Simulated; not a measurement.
**LuAlAs2: how the settings move a single-point run**

How sensitive is a single-point run of LuAlAs2 to its settings? A reference run comes first, then six runs with altered input. The cell is built on a prototype (ordering on rocksalt) and needn't be the phase found in nature.

Method: reference: DFT, PBE, plane waves, PAW.

**1. The system as given**

Symmetry: R-3m, No. 166, trigonal system. The conventional cell has a = 3.876 Å, b = 3.876 Å, c = 18.922 Å, α = 90.00°, β = 90.00°, γ = 120.00°. Around Al (site symmetry -3m) lie 6 As at 2.65 Å. Lu (site symmetry -3m) is surrounded by 6 As at 2.83 Å. Around As (site symmetry 3m) lie 3 Al at 2.65 Å and 3 Lu at 2.83 Å.

Coordinates:

```xyz
4
Lattice="1.9382 1.1190 6.3073 -1.9382 1.1190 6.3073 0.0000 -2.2380 6.3073" Properties=species:S:1:pos:R:3 pbc="T T T"
Al    1.9382    1.1190    6.3073
Lu    0.0000    0.0000    9.4609
As    0.0000    0.0000    4.8906
As    0.0000    0.0000   14.0312
```

**2. Baseline**

The input, input.yaml:

```yaml
crystal:
  lattice:
    - [1.9381967294, 1.1190184034, 6.3072704788]
    - [-1.9381967294, 1.1190184034, 6.3072704788]
    - [0.0, -2.2380368069, 6.3072704788]
  atoms:
    - { symbol: Al, position: [1.0, 0.0, 0.0] }
    - { symbol: Lu, position: [0.5, 0.5, 0.5] }
    - { symbol: As, position: [0.2584637406, 0.2584637406, 0.2584637406] }
    - { symbol: As, position: [0.7415362594, 0.7415362594, 0.7415362594] }
kpoints:
  mp_grid: { grid: [6, 6, 6] }
hamiltonian:
  xc: pbe
scf:
  occupations: { method: fermi_dirac, width: 0.02 }
  n_extra_bands: 5
output:
  forces: true
  stress: true
  eigenvalues: true
```

Started as:

```sh
> dft run input.yaml --threads 4 --pin off --max-ram 3686MiB --backend cpu --events-out ev --progress --plain --runs-dir out
```

**3. Variant: dispersion d4**

Changes to input.yaml since step 2:

```diff
@@ -14,2 +14,3 @@
   xc: pbe
+  dispersion: d4
 scf:
```

**4. Changed: n_extra_bands 24**

Changes to input.yaml since step 2:

```diff
@@ -16,3 +16,3 @@
   occupations: { method: fermi_dirac, width: 0.02 }
-  n_extra_bands: 5
+  n_extra_bands: 24
 output:
```

**5. Changing settings: ecutwfc 250**

Changes to input.yaml since step 2:

```diff
@@ -21 +21,3 @@
   eigenvalues: true
+basis:
+  ecutwfc: 250
```

**6. Changed: mp_grid.grid [2, 2, 2]**

Changes to input.yaml since step 2:

```diff
@@ -11,3 +11,3 @@
 kpoints:
-  mp_grid: { grid: [6, 6, 6] }
+  mp_grid: { grid: [2, 2, 2] }
 hamiltonian:
```

**7. Changing settings: mp_grid.grid [3, 3, 3]**

Changes to input.yaml since step 2:

```diff
@@ -11,3 +11,3 @@
 kpoints:
-  mp_grid: { grid: [6, 6, 6] }
+  mp_grid: { grid: [3, 3, 3] }
 hamiltonian:
```

**8. Changed: ecutwfc 750**

Changes to input.yaml since step 2:

```diff
@@ -21 +21,3 @@
   eigenvalues: true
+basis:
+  ecutwfc: 750
```

**Question.** What will these runs give? Wanted: for each run, ending; energy change; pressure; gap; force.

**Answer**, as computed:

```
                      run     ending                                     energy change  pressure (GPa)  gap (eV)  force (eV/Å)  cycles   time
                reference  converged                                                 0             1.7      0.00          0.06       8  3.6 s
         1: dispersion d4  converged  -370.0 meV/atom (offset of the dispersion model)            -1.1      0.00          0.05       8  3.7 s
      2: n_extra_bands 24  converged                                      0.0 meV/atom             1.7      0.00          0.06       7  4.4 s
           3: ecutwfc 250  converged                                   +574.9 meV/atom             2.6      0.00          0.05       8  1.7 s
4: mp_grid.grid [2, 2, 2]  converged                                   +490.6 meV/atom             6.2      0.00          0.71       9  1.1 s
5: mp_grid.grid [3, 3, 3]  converged                                   +106.3 meV/atom             1.8      0.00          0.02       8  1.3 s
           6: ecutwfc 750  converged                                     -0.8 meV/atom             1.7      0.00          0.06       7  6.8 s
```

Residual by cycle in the longest SCF loop of each run; runs are numbered as in the table. The quantity is the density residual dr2, in eV.

```
cycle  reference    run 1    run 2    run 3    run 4    run 5    run 6
    1    0.00621  0.00621  0.00613   0.0143    0.149   0.0191   0.0062
    2    0.00186  0.00186   9.6e-4   0.0669   0.0398  0.00695  0.00188
    3     1.3e-4   1.3e-4   1.1e-4   0.0138  0.00556   4.9e-4   2.2e-4
    4     3.4e-5   3.4e-5   9.9e-6  0.00129  0.00224   1.5e-4   4.0e-5
    5     1.1e-5   1.1e-5   6.0e-6   9.5e-5   2.4e-4   4.1e-5   9.2e-6
    6     1.3e-6   1.3e-6   1.1e-7   6.6e-6   2.3e-5   5.1e-6   9.2e-7
    7     1.5e-7   1.5e-7   5.5e-9   2.8e-7   2.0e-6   4.5e-7   8.1e-8
    8     5.0e-9   5.0e-9        -   1.7e-8   2.9e-7   1.4e-8        -
    9          -        -        -        -   6.1e-8        -        -
```

**Reading.** Of the converged runs whose energies compare with the reference's, «ecutwfc 250» moves the energy most (+574.9 meV/atom). Run 3 ran under the cutoff that the potentials recommend, as the log warns, so basis error is mixed into its values, and swamps them where the cutoff is far short. Of the variants the dearest is «ecutwfc 750» (6.8 s), the cheapest «mp_grid.grid [2, 2, 2]» (1.1 s), on a shared host.

Time and hardware: 7 timed runs behind this (inputs of 4 atoms) took 1.1 to 6.8 s of wall time each (median 3.6 s), on 4 threads of Arm Neoverse N1. Among them: PBE single point, 3.6 s. The machines were shared with other jobs. The program was a development build.
